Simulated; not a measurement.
# TeS3: one candidate structure, part 2 of 3

Aim: relax TeS3 from this start, Cu3Au (L1_2) type (Pm-3m, No. 221), and see where it ends.

DFT PBE, scalar-relativistic, plane waves, PAW.

## Step 4: Relaxing cell and atoms

File input.yaml:

```yaml
crystal:
  lattice:
    - [4.2107397796, 0.0, 0.0]
    - [0.0, 4.2107397796, 0.0]
    - [0.0, 0.0, 4.2107397796]
  atoms:
    - { symbol: Te, position: [0.0, 0.0, 0.0] }
    - { symbol: S, position: [0.0, 0.5, 0.5] }
    - { symbol: S, position: [0.5, 0.0, 0.5] }
    - { symbol: S, position: [0.5, 0.5, 0.0] }
basis:
  ecutwfc: 420
kpoints:
  mp_grid: { grid: [12, 12, 12] }
hamiltonian:
  xc: pbe
scf:
  occupations: { method: gaussian, width: 0.1 }
output:
  forces: true
  stress: true
  eigenvalues: true
  write_density: true
  write_potential: true
  elf: true
  volumetric_format: npy
relax:
  adjacent_minimum: "off"
  f_tol: 0.01
  max_steps: 80
  cell: { stress_tol: 0.05 }
```

Run with:

```
$ dft run input.yaml --threads 1 --pin off --max-ram 2560MiB --backend cpu --events-out ev --progress --plain --runs-dir out
```

Output:

```text
Warning: RAYON_NUM_THREADS=1 ignored (pool sized by the plan → 1); use --threads N
Engine: dft, aarch64-unknown-linux-gnu
Pseudopotentials: kind: paw
Pseudopotential: Te, paw, valence charge 16, recommended cutoff 420 eV (normal), Te.paw
Pseudopotential: S, paw, valence charge 6, recommended cutoff 420 eV (normal), S.paw
Functional definition: PBE
  parameter kappa = 0.804
  parameter beta = 0.06672455060314922
  exchange = pbe_x(kappa = kappa, mu = beta*pi^2/3)
  correlation = pbe_c(beta = beta)
Crystal: 4 atoms, lattice volume = 74.658 Å³
Basis set: ecut = 420 eV, 1419 PW (Γ), exchange–correlation on 60×60×60 points (8 copies of the dense FFT grid, shifted against one another)
Bands: 21, of which v1, the nominal top of the filled ones, is band 17 counted from 1 (16 counted from 0)
Symmetry: 48 space group operations
Space group: Pm-3m (ITA 221), of the structure as read, at distance tolerance 4.2e-5 Å
k-points: 84 of 1728
Non-local potential: Te, projectors of the file, l = 0: 2, l = 1: 2, l = 2: 2, l = 3: 2
Non-local potential: S, projectors of the file, l = 0: 2, l = 1: 2, l = 2: 2
PAW form: soft (Blöchl's): semilocal exchange-correlation on the pseudo side does not see the compensation charge
PAW one-centre angular grid: Te, 590 points (default); XC on 64 Gauss nodes
PAW one-centre angular grid: S, 110 points (default); XC on 64 Gauss nodes
Initial density: superposition of atomic densities (neutral atoms: chi_scale 0, normalization atom), corrected by the library's trained network
Initial wavefunctions: pseudopotential atomic-orbital guess
Functional: x = pbe(κ = 0.804, μ = 0.2195149727645171), c = pbe(β = 0.06672455060314922)
SCF iter   1: F=—  HF=-9682.400250 eV  |F-HF|=—  |Δ(HF+E_count)|=         —  Δρ=2.18e-3  dr2=2.83e-3  ethr=1.77e-3  ⟨swp⟩=6.1  Hψ=8712  notcnv=0
preconditioner: auto → Kerker (q_TF=auto, 2.393 Å⁻¹)  [metal: Δε(μ)=0.017 eV  Ē_g=7.523 eV  σ=0.100 eV  W_gap=0.09  n_scr=18 (ndim 8)  ℏωp=21.1 eV  f_vac=0.000  D(μ)=3.92/eV (n_scr^D=32)]
SCF iter   2: F=—  HF=-9682.398476 eV  |F-HF|=—  |Δ(HF+E_count)|=   1.77e-3  Δρ=1.21e-3  dr2=9.65e-4  ethr=8.31e-6  ⟨swp⟩=2.0  Hψ=3729  notcnv=0
SCF iter   3: F=—  HF=-9682.398863 eV  |F-HF|=—  |Δ(HF+E_count)|=   3.87e-4  Δρ=3.13e-4  dr2=6.10e-5  ethr=2.84e-6  ⟨swp⟩=2.0  Hψ=3141  notcnv=0
SCF iter   4: F=—  HF=-9682.399237 eV  |F-HF|=—  |Δ(HF+E_count)|=   3.74e-4  Δρ=1.73e-4  dr2=1.98e-5  ethr=1.79e-7  ⟨swp⟩=2.0  Hψ=2507  notcnv=0
SCF iter   5: F=—  HF=-9682.399237 eV  |F-HF|=—  |Δ(HF+E_count)|=   2.60e-7  Δρ=6.05e-5  dr2=1.55e-6  ethr=5.84e-8  ⟨swp⟩=2.0  Hψ=3055  notcnv=0
SCF iter   6: F=—  HF=-9682.399235 eV  |F-HF|=—  |Δ(HF+E_count)|=   1.04e-6  Δρ=1.86e-5  dr2=1.37e-7  ethr=4.56e-9  ⟨swp⟩=2.0  Hψ=3098  notcnv=0
SCF iter   7: F=-9682.399235 eV  HF=-9682.399235 eV  |F-HF|=7.70e-9  |Δ(HF+E_count)|=   6.56e-8  Δρ=3.63e-6  dr2=6.43e-9  ethr=2.94e-10  ⟨swp⟩=8.8  Hψ=12255  notcnv=0
SCF 1 converged in 7 iterations: F = -9682.399235 eV  dr2 = 6.43e-9
relax step   1: F+E_penalty+E_count = -9682.39923542 eV  Δ(F+E_penalty+E_count) = +0.000e0 eV  max|allowed force component| = 4.257e-30 eV/Å  Δτ_max = 0.0000 Å  P = +0.329 GPa  Ω = 74.658 Å³  (7 SCF iters, dr2 threshold 1.00e-7 eV, accepted)
Crystal: 4 atoms, lattice volume = 75.216 Å³
Initial density: handed on by an earlier stage of this run
Initial wavefunctions: those handed on with the density
iter 1 solved again at ethr=8.71e-8 eV; its pass at ethr=3.10e-3 eV (dr2=2.96e-5 eV) is discarded
SCF iter   1: F=—  HF=-9682.398936 eV  |F-HF|=—  |Δ(HF+E_count)|=         —  Δρ=1.47e-4  dr2=1.75e-5  ethr=8.71e-8  ⟨swp⟩=3.0  Hψ=10234  notcnv=0
preconditioner: auto → Kerker (q_TF=auto, 2.390 Å⁻¹)  [metal: Δε(μ)=0.019 eV  Ē_g=7.478 eV  σ=0.100 eV  W_gap=0.10  n_scr=18 (ndim 8)  ℏωp=21.0 eV  f_vac=0.000  D(μ)=4.04/eV (n_scr^D=32)]
SCF iter   2: F=—  HF=-9682.399347 eV  |F-HF|=—  |Δ(HF+E_count)|=   4.10e-4  Δρ=9.08e-5  dr2=6.87e-6  ethr=5.14e-8  ⟨swp⟩=1.0  Hψ=1764  notcnv=0
iter 3 did not close the SCF: its close was put off for the readings that it lacked (scf_convergence_deferred on its scf_iter line)
SCF iter   3: F=-9682.399346 eV  HF=-9682.399346 eV  |F-HF|=7.41e-8  |Δ(HF+E_count)|=   8.04e-7  Δρ=1.54e-5  dr2=1.49e-7  ethr=2.02e-8  ⟨swp⟩=2.0  Hψ=2746  notcnv=0
iter 4 did not close the SCF: its close was put off for the readings that it lacked (scf_convergence_deferred on its scf_iter line)
SCF iter   4: F=-9682.399346 eV  HF=-9682.399346 eV  |F-HF|=1.52e-8  |Δ(HF+E_count)|=   7.14e-8  Δρ=5.54e-6  dr2=2.01e-8  ethr=4.39e-10  ⟨swp⟩=2.2  Hψ=3190  notcnv=0
iter 5 did not close the SCF: its close was put off for the readings that it lacked (scf_convergence_deferred on its scf_iter line)
SCF iter   5: F=-9682.399346 eV  HF=-9682.399346 eV  |F-HF|=4.93e-10  |Δ(HF+E_count)|=   1.69e-8  Δρ=1.06e-6  dr2=8.79e-10  ethr=5.92e-11  ⟨swp⟩=2.3  Hψ=2633  notcnv=0
SCF iter   6: F=-9682.399346 eV  HF=-9682.399346 eV  |F-HF|=5.46e-12  |Δ(HF+E_count)|=  5.91e-10  Δρ=2.05e-7  dr2=4.83e-11  ethr=2.58e-12  ⟨swp⟩=4.8  Hψ=9606  notcnv=0
SCF 2 converged in 6 iterations: F = -9682.399346 eV  dr2 = 4.83e-11
relax step   2: F+E_penalty+E_count = -9682.39934584 eV  Δ(F+E_penalty+E_count) = -1.104e-4 eV  max|allowed force component| = 1.167e-30 eV/Å  Δτ_max = 0.0000 Å  P = -0.224 GPa  Ω = 75.216 Å³  energy of the carried Pulay correction = -6.543e-5 eV  (6 SCF iters, dr2 threshold 2.71e-7 eV, accepted)
Crystal: 4 atoms, lattice volume = 74.989 Å³
iter 1 solved again at ethr=1.35e-8 eV; its pass at ethr=3.10e-3 eV (dr2=4.58e-6 eV) is discarded
SCF iter   1: F=—  HF=-9682.399123 eV  |F-HF|=—  |Δ(HF+E_count)|=         —  Δρ=6.05e-5  dr2=2.95e-6  ethr=1.35e-8  ⟨swp⟩=3.0  Hψ=10270  notcnv=0
preconditioner: auto → Kerker (q_TF=auto, 2.391 Å⁻¹)  [metal: Δε(μ)=0.019 eV  Ē_g=7.496 eV  σ=0.100 eV  W_gap=0.11  n_scr=18 (ndim 8)  ℏωp=21.0 eV  f_vac=0.000  D(μ)=4.02/eV (n_scr^D=32)]
SCF iter   2: F=—  HF=-9682.399533 eV  |F-HF|=—  |Δ(HF+E_count)|=   4.11e-4  Δρ=3.62e-5  dr2=1.07e-6  ethr=8.68e-9  ⟨swp⟩=1.6  Hψ=2151  notcnv=0
iter 3 did not close the SCF: its close was put off for the readings that it lacked (scf_convergence_deferred on its scf_iter line)
SCF iter   3: F=-9682.399533 eV  HF=-9682.399533 eV  |F-HF|=8.60e-9  |Δ(HF+E_count)|=   1.18e-7  Δρ=6.61e-6  dr2=3.23e-8  ethr=3.13e-9  ⟨swp⟩=2.2  Hψ=2728  notcnv=0
iter 4 did not close the SCF: its close was put off for the readings that it lacked (scf_convergence_deferred on its scf_iter line)
SCF iter   4: F=-9682.399533 eV  HF=-9682.399533 eV  |F-HF|=1.60e-9  |Δ(HF+E_count)|=   1.08e-8  Δρ=1.96e-6  dr2=2.58e-9  ethr=9.50e-11  ⟨swp⟩=2.3  Hψ=3196  notcnv=0
iter 5 did not close the SCF: its close was put off for the readings that it lacked (scf_convergence_deferred on its scf_iter line)
SCF iter   5: F=-9682.399533 eV  HF=-9682.399533 eV  |F-HF|=6.00e-11  |Δ(HF+E_count)|=   1.96e-9  Δρ=4.00e-7  dr2=1.20e-10  ethr=7.59e-12  ⟨swp⟩=2.3  Hψ=2548  notcnv=0
SCF iter   6: F=-9682.399533 eV  HF=-9682.399533 eV  |F-HF|=7.28e-12  |Δ(HF+E_count)|=  7.09e-11  Δρ=9.13e-8  dr2=8.40e-12  ethr=1.00e-12  ⟨swp⟩=5.0  Hψ=8444  notcnv=0
SCF 3 converged in 6 iterations: F = -9682.399533 eV  dr2 = 8.40e-12
relax step   3: F+E_penalty+E_count = -9682.39953335 eV  Δ(F+E_penalty+E_count) = -1.875e-4 eV  max|allowed force component| = 4.010e-30 eV/Å  Δτ_max = 0.0000 Å  P = -0.002 GPa  Ω = 74.989 Å³  energy of the carried Pulay correction = -3.885e-5 eV  (6 SCF iters, dr2 threshold 1.26e-7 eV, accepted)
Initial wavefunctions: pseudopotential atomic-orbital guess (no wavefunctions were taken with the density)
iter 1 solved again at ethr=9.30e-8 eV; its pass at ethr=3.10e-3 eV (dr2=3.16e-5 eV) is discarded
SCF iter   1: F=—  HF=-9682.399164 eV  |F-HF|=—  |Δ(HF+E_count)|=         —  Δρ=3.71e-6  dr2=5.08e-9  ethr=9.30e-8  ⟨swp⟩=3.3  Hψ=13845  notcnv=0
eigensolver tolerance schedule: the retry pair's looser diagonalisation over-reported the residual by 6219.55 of it (diagonalisation noise at 0.23 of the residual, at the tolerance the schedule requests for it); recorded, not acted on — ethr = c·dr2/N_el stays at c = 1.0e-1
preconditioner: auto → Kerker (q_TF=auto, 2.391 Å⁻¹)  [metal: Δε(μ)=0.019 eV  Ē_g=7.496 eV  σ=0.100 eV  W_gap=0.11  n_scr=18 (ndim 8)  ℏωp=21.0 eV  f_vac=0.000  D(μ)=4.01/eV (n_scr^D=32)]
SCF iter   2: F=—  HF=-9682.399574 eV  |F-HF|=—  |Δ(HF+E_count)|=   4.10e-4  Δρ=1.88e-6  dr2=1.34e-9  ethr=1.50e-11  ⟨swp⟩=3.0  Hψ=4559  notcnv=0
SCF iter   3: F=—  HF=-9682.399574 eV  |F-HF|=—  |Δ(HF+E_count)|=  6.37e-10  Δρ=9.91e-7  dr2=4.38e-10  ethr=3.94e-12  ⟨swp⟩=1.0  Hψ=1764  notcnv=0
iter 4 did not close the SCF: its close was put off for the readings that it lacked (scf_convergence_deferred on its scf_iter line)
SCF iter   4: F=-9682.399574 eV  HF=-9682.399574 eV  |F-HF|=5.46e-12  |Δ(HF+E_count)|=  2.33e-10  Δρ=9.25e-8  dr2=8.74e-12  ethr=1.29e-12  ⟨swp⟩=2.5  Hψ=2704  notcnv=0
iter 5 did not close the SCF: its close was put off for the readings that it lacked (scf_convergence_deferred on its scf_iter line)
SCF iter   5: F=-9682.399574 eV  HF=-9682.399574 eV  |F-HF|=3.64e-12  |Δ(HF+E_count)|=    0.00e0  Δρ=1.71e-8  dr2=3.43e-13  ethr=1.00e-12  ⟨swp⟩=1.0  Hψ=1764  notcnv=0
iter 6 did not close the SCF: its close was put off for the readings that it lacked (scf_convergence_deferred on its scf_iter line)
SCF iter   6: F=-9682.399574 eV  HF=-9682.399574 eV  |F-HF|=1.82e-12  |Δ(HF+E_count)|=  1.82e-12  Δρ=4.71e-9  dr2=3.26e-14  ethr=1.00e-12  ⟨swp⟩=1.0  Hψ=1764  notcnv=0
iter 7 did not close the SCF: its close was put off for the readings that it lacked (scf_convergence_deferred on its scf_iter line)
SCF iter   7: F=-9682.399574 eV  HF=-9682.399574 eV  |F-HF|=5.46e-12  |Δ(HF+E_count)|=  1.82e-12  Δρ=1.73e-9  dr2=3.25e-15  ethr=1.00e-12  ⟨swp⟩=1.0  Hψ=1764  notcnv=0
SCF iter   8: F=-9682.399574 eV  HF=-9682.399574 eV  |F-HF|=1.82e-12  |Δ(HF+E_count)|=    0.00e0  Δρ=1.97e-10  dr2=2.14e-17  ethr=1.00e-12  ⟨swp⟩=2.9  Hψ=5587  notcnv=0
SCF 4 converged in 8 iterations: F = -9682.399574 eV  dr2 = 2.14e-17
relax step   4: F+E_penalty+E_count = -9682.39957447 eV  Δ(F+E_penalty+E_count) = -4.112e-5 eV  max|allowed force component| = 8.020e-30 eV/Å  Δτ_max = 0.0000 Å  P = -0.002 GPa  Ω = 74.989 Å³  stress off target by 1.97e-3 GPa  SCF on the basis re-selected at this cell (its energy is not comparable with the rows above)  (8 SCF iters)
basis re-selected at this cell: Δ(F+E_penalty+E_count) = -4.112e-5 eV, ΔP = -0.000 GPa vs the last step (what re-selecting the basis moved, of the pressure what is left beyond the Pulay correction that the steps carried, after the strain that the cell walked since its last selection, with what the two solves' SCF thresholds leave and, on support functions, any second-order correction that the steps lacked; it is no measure of the basis error at this ecutwfc). This SCF's stress stands 1.97e-3 GPa from its target on what of the cell is left free (relax.cell.stress_tol is 5.00e-2 GPa) and its largest allowed force component is 8.02e-30 eV/Å (relax.f_tol is 1.00e-2 eV/Å): within both
SCF converged after 8 iterations
Free energy (F): -9682.399574 eV
Harris-Foulkes:  -9682.399574 eV  (|F-HF|=1.82e-12)
Internal energy: -9682.379500 eV  (E = F + TS)
E sigma→0 (E₀):  -9682.389537 eV
Entropy (-TS):   -0.020074 eV (-5.019 meV/atom)
Fermi energy:    9.929374 eV
--- Per-component energies (eV) ---
  E_band       = -187.803819
  E_kinetic    = 493.307364
  E_local      = -1352.075409  (includes V_loc(G=0)·N_el)
  E_nonlocal   = -223.349320
  E_hartree    = 824.923577
  E_xc         = -412.329523
  E_vxc        = -362.312756  (∫ρ·V_xc dr)
  E_paw        = -6461.844985  (= ΣΔE_a)
  E_vpaw       = -393.220692  (= ΣTr[D̂ρ^β])
  E_aug_tail   = -0.000160  (compensation charges beyond the density's cutoff)
  E_ewald      = -2551.011043
  E_smearing   = -0.020074  (= −TS)
  E_closure    = -0.000000  (closes the sum)
  Σ components = -9682.399574   (vs F -9682.399574, Δ=0.00e0)
--- Forces (eV/Å), atoms counted from 1 ---
  atom   1  Te     0.00000000     0.00000000    -0.00000000
  atom   2  S      0.00000000     0.00000000    -0.00000000
  atom   3  S     -0.00000000     0.00000000     0.00000000
  atom   4  S      0.00000000     0.00000000     0.00000000
  max |Σ_I F_I| component: 1.42e-29 eV/Å
--- Stress (GPa, compression-positive) ---
       -0.001967      -0.000000       0.000000
       -0.000000      -0.001967       0.000000
        0.000000       0.000000      -0.001967
  P = ⅓ Tr σ = -0.0020 GPa (-0.020 kbar)
--- Band table (eV; the first three rows and the last of 84) ---
  k-point 0: bands = ["-28.0198", "-28.0198", "-28.0154", "-28.0154", "-28.0154", "-5.8813", "-1.2561", "-1.2561", "0.3642", "3.9490", "3.9490", "3.9490", "8.6039", "8.6039", "8.6039", "9.5753", "9.5753", "9.5753", "13.3203", "13.3203", "13.3203"]
  k-point 1: bands = ["-28.0198", "-28.0196", "-28.0154", "-28.0154", "-28.0154", "-5.8315", "-1.3762", "-1.2472", "0.2633", "4.0012", "4.0012", "4.2328", "8.4879", "8.5285", "8.5285", "9.4285", "9.5014", "9.5014", "13.0927", "13.1721", "13.1721"]
  k-point 2: bands = ["-28.0197", "-28.0193", "-28.0155", "-28.0155", "-28.0154", "-5.6826", "-1.7430", "-1.2225", "0.1028", "4.1572", "4.1572", "4.9430", "8.1996", "8.2196", "8.2196", "9.0692", "9.4415", "9.4415", "12.5467", "12.8115", "12.8115"]
  k-point 83: bands = ["-28.0168", "-28.0168", "-28.0165", "-28.0165", "-28.0165", "-2.4589", "-2.4589", "-2.4589", "-1.3730", "2.8300", "2.8300", "2.8300", "3.6675", "10.8337", "10.8337", "10.8337", "11.2274", "11.2274", "13.2346", "13.2346", "13.2346"]
--- Relaxed structure (3 steps of the walk, 3 accepted, 1 SCFs on fresh bases) ---
  F+E_penalty+E_count = -9682.39957447 eV   max|allowed force component| = 8.020e-30 eV/Å   (the final SCF, on the basis selected at the relaxed cell)
  cell:  # Å, volume = 74.9888 Å³
    - [4.216953584837339, -7.0228734495526745e-34, -3.209883240645393e-35]
    - [-7.3438617736172135e-34, 4.216953584837339, 1.6049416203226965e-35]
    - [-3.209883240645393e-35, 1.6049416203226965e-35, 4.216953584837339]
  atoms:
    - { symbol: Te, position: [1.4293286669848758e-36, 3.275544861864077e-37, 1.1911072224837177e-37] }
    - { symbol: S, position: [-3.335100222972072e-36, 0.49999999999999994, 0.49999999999999994] }
    - { symbol: S, position: [0.49999999999999994, 3.2755448617925913e-37, 0.49999999999999994] }
    - { symbol: S, position: [0.49999999999999994, 0.49999999999999994, -1.1911072224967165e-37] }
```

It took 34 s on 1 thread of Arm Neoverse V2, shared host; peak memory 0.41 GiB.

The steps of the relaxation:

| step | E - E(step 1) (eV/cell) | largest force component (eV/Å) | pressure (GPa) | volume (Å³) |
| --- | --- | --- | --- | --- |
| 1 | 0.0000 | 0.0000 | 0.33 | 74.66 |
| 2 | -0.0001 | 0.0000 | -0.22 | 75.22 |
| 3 | -0.0003 | 0.0000 | 0.00 | 74.99 |
| 4 | -0.0003 | 0.0000 | 0.00 | 74.99 |

Step 1 is the start. Step 4 repeats the geometry before it on a plane-wave basis chosen anew for that cell, so its energy need not be comparable with the rows above.

|  | before | after | change |
| --- | --- | --- | --- |
| a (Å) | 4.211 | 4.217 | +0.1 % |
| b (Å) | 4.211 | 4.217 | +0.1 % |
| c (Å) | 4.211 | 4.217 | +0.1 % |
| volume (Å³/atom) | 18.66 | 18.75 | +0.4 % |
| shortest distance (Å) | 2.977 | 2.982 | +0.1 % |
| space group (0.01 Å) | Pm-3m | Pm-3m | same |

Forces and stress were held to the start's 48 operations: a distortion of lower symmetry was not tested.

Density in a lattice plane of the grid's cell (edges 4.22 and 4.22 Å, at 0.000 of the third edge), which holds Te and S.

Ten even steps from '0' (0.01 e/Å³) to '9' (17.52 e/Å³):
```
875210000000000000001257
542100000000000000000124
211000000000000000000011
000000000000000000000000
000000000000000000000000
000000000000000000000000
000000000000000000000000
000000000000000000000000
000000000000000000000000
000000000000000000000000
000000000000000000000000
000000000000000000000000
000000000000000000000000
000000000000000000000000
000000000000000000000000
000000000000000000000000
211000000000000000000011
542100000000000000000124
875210000000000000001257
986310000000000000001368
```
Columns run along the first of these edges and rows up along the second, over one cell in 24 and 20 even steps from the bottom left corner. Atoms in the plane (fractional): Te at (0.00, 0.00), S at (0.50, 0.50).

ELF in the same plane.

Values, 12 rows by 12 columns:
```
0.03 0.14 0.43 0.48 0.29 0.10 0.07 0.10 0.29 0.48 0.43 0.14
0.36 0.43 0.48 0.42 0.26 0.25 0.28 0.25 0.26 0.42 0.48 0.43
0.48 0.48 0.42 0.35 0.47 0.66 0.72 0.66 0.47 0.35 0.42 0.48
0.34 0.29 0.26 0.47 0.77 0.84 0.82 0.84 0.77 0.47 0.26 0.29
0.09 0.10 0.25 0.66 0.84 0.66 0.33 0.66 0.84 0.66 0.25 0.10
0.04 0.07 0.28 0.72 0.82 0.33 0.03 0.33 0.82 0.72 0.28 0.07
0.09 0.10 0.25 0.66 0.84 0.66 0.33 0.66 0.84 0.66 0.25 0.10
0.34 0.29 0.26 0.47 0.77 0.84 0.82 0.84 0.77 0.47 0.26 0.29
0.48 0.48 0.42 0.35 0.47 0.66 0.72 0.66 0.47 0.35 0.42 0.48
0.36 0.43 0.48 0.42 0.26 0.25 0.28 0.25 0.26 0.42 0.48 0.43
0.03 0.14 0.43 0.48 0.29 0.10 0.07 0.10 0.29 0.48 0.43 0.14
0.40 0.03 0.36 0.48 0.34 0.09 0.04 0.09 0.34 0.48 0.36 0.03
```
Columns run along the first of these edges and rows up along the second, over one cell in 12 and 12 even steps from the bottom left corner. Atoms in the plane (fractional): Te at (0.00, 0.00), S at (0.50, 0.50).

Both are smooth fields of the valence electrons: close to the nuclei they are not physical.

The highest ELF values outside the cores: 0.86 in the shell around S, 0.8 Å from S; 0.49 in the shell around Te, 1.0 Å from Te.

## Step 5: Changed: xc revpbe, ecutwfc left out

input.yaml: that of step 4 with these lines changed.

```diff
@@ -10,4 +10,2 @@
     - { symbol: S, position: [0.5, 0.5, 0.0] }
-basis:
-  ecutwfc: 420
 kpoints:
@@ -15,3 +13,3 @@
 hamiltonian:
-  xc: pbe
+  xc: revpbe
 scf:
@@ -20,8 +18,4 @@
   forces: true
+  eigenvalues: true
   stress: true
-  eigenvalues: true
-  write_density: true
-  write_potential: true
-  elf: true
-  volumetric_format: npy
 relax:
```

Run with:

```
$ dft run input.yaml --threads 1 --pin off --max-ram 2560MiB --backend cpu --events-out ev --progress --plain --runs-dir out
```

Output, shortened:

```text
Warning: RAYON_NUM_THREADS=1 ignored (pool sized by the plan → 1); use --threads N
[...]
Pseudopotentials: kind: paw
Pseudopotential: Te, paw, valence charge 16, recommended cutoff 420 eV (normal), Te.paw
Pseudopotential: S, paw, valence charge 6, recommended cutoff 420 eV (normal), S.paw
Functional definition: revPBE
[...]
Crystal: 4 atoms, lattice volume = 74.658 Å³
[...]
  cell:  # Å, volume = 76.4779 Å³
    - [4.244683547201063, -1.5397408669970869e-33, -1.2839532962581572e-34]
    - [-1.924926855874534e-33, 4.244683547201063, 7.0617431294198645e-34]
    - [3.851859888774472e-34, 5.135813185032629e-34, 4.244683547201063]
  atoms:
    - { symbol: Te, position: [2.858657333957673e-36, 1.429328666987821e-36, -1.9057715559838064e-36] }
    - { symbol: S, position: [-8.575972001926736e-36, 0.5, 0.5] }
    - { symbol: S, position: [0.5, 4.764428889956316e-37, 0.5] }
    - { symbol: S, position: [0.5, 0.5, -2.8586573339768474e-36] }
```

Run time: 31 s. Hardware: 1 thread of Arm Neoverse V2, shared host; peak memory 0.41 GiB.

```csv
run,ending,energy change,pressure (GPa),gap (eV),force (eV/Å),cycles,time
step 4,converged,-,0.0,0.00,0.00,-,34 s
variant,converged,not comparable,0.0,0.00,0.00,-,31 s
```

After a change of functional the difference of the totals has no physical meaning; the final volume goes from 74.99 to 76.48 Å³.

## Step 6: Stability test: the unmoved cell on a coarse mesh

File input.yaml:

```yaml
crystal:
  lattice:
    - [-4.2169535848, 0.0, 0.0]
    - [0.0, 0.0, -4.2169535848]
    - [0.0, -8.4339071697, 0.0]
  atoms:
    - { symbol: Te, position: [1.0, 1.0, 1.0] }
    - { symbol: Te, position: [1.0, 1.0, 0.5] }
    - { symbol: S, position: [0.0, 0.5, 0.75] }
    - { symbol: S, position: [1.0, 0.5, 0.25] }
    - { symbol: S, position: [0.5, 0.5, 1.0] }
    - { symbol: S, position: [0.5, 0.5, 0.5] }
    - { symbol: S, position: [0.5, 1.0, 0.75] }
    - { symbol: S, position: [0.5, 1.0, 0.25] }
basis:
  ecutwfc: 420
kpoints:
  mp_grid: { grid: [6, 6, 4] }
hamiltonian:
  xc: pbe
scf:
  occupations: { method: gaussian, width: 0.1 }
output:
  forces: true
  stress: true
  eigenvalues: true
```

Run with:

```
$ dft run input.yaml --threads 1 --pin off --max-ram 2560MiB --backend cpu --events-out ev --progress --plain --runs-dir out
```

Output, shortened:

```text
Warning: RAYON_NUM_THREADS=1 ignored (pool sized by the plan → 1); use --threads N
[...]
Pseudopotentials: kind: paw
Pseudopotential: Te, paw, valence charge 16, recommended cutoff 420 eV (normal), Te.paw
Pseudopotential: S, paw, valence charge 6, recommended cutoff 420 eV (normal), S.paw
Functional definition: PBE
[...]
Crystal: 8 atoms, lattice volume = 149.978 Å³
[...]
  atom   5  S      0.00000000     0.00000000    -0.00000000
  atom   6  S      0.00000000     0.00000000    -0.00000000
  atom   7  S      0.00000000     0.00000000     0.00000000
  atom   8  S      0.00000000     0.00000000     0.00000000
[...]
--- Stress (GPa, compression-positive) ---
       -0.291336      -0.000000      -0.000000
       -0.000000       0.416153      -0.000000
       -0.000000      -0.000000      -0.291336
  P = ⅓ Tr σ = -0.0555 GPa (-0.555 kbar)
--- Band table (eV; the first three rows and the last of 30) ---
[...]
```

Wall time 11 s (1 thread of Arm Neoverse V2, shared host); peak memory 0.44 GiB.

The cell is 2 times the relaxed one, so that distortions of longer period can show.

(Part 2 of 3 ends here.)
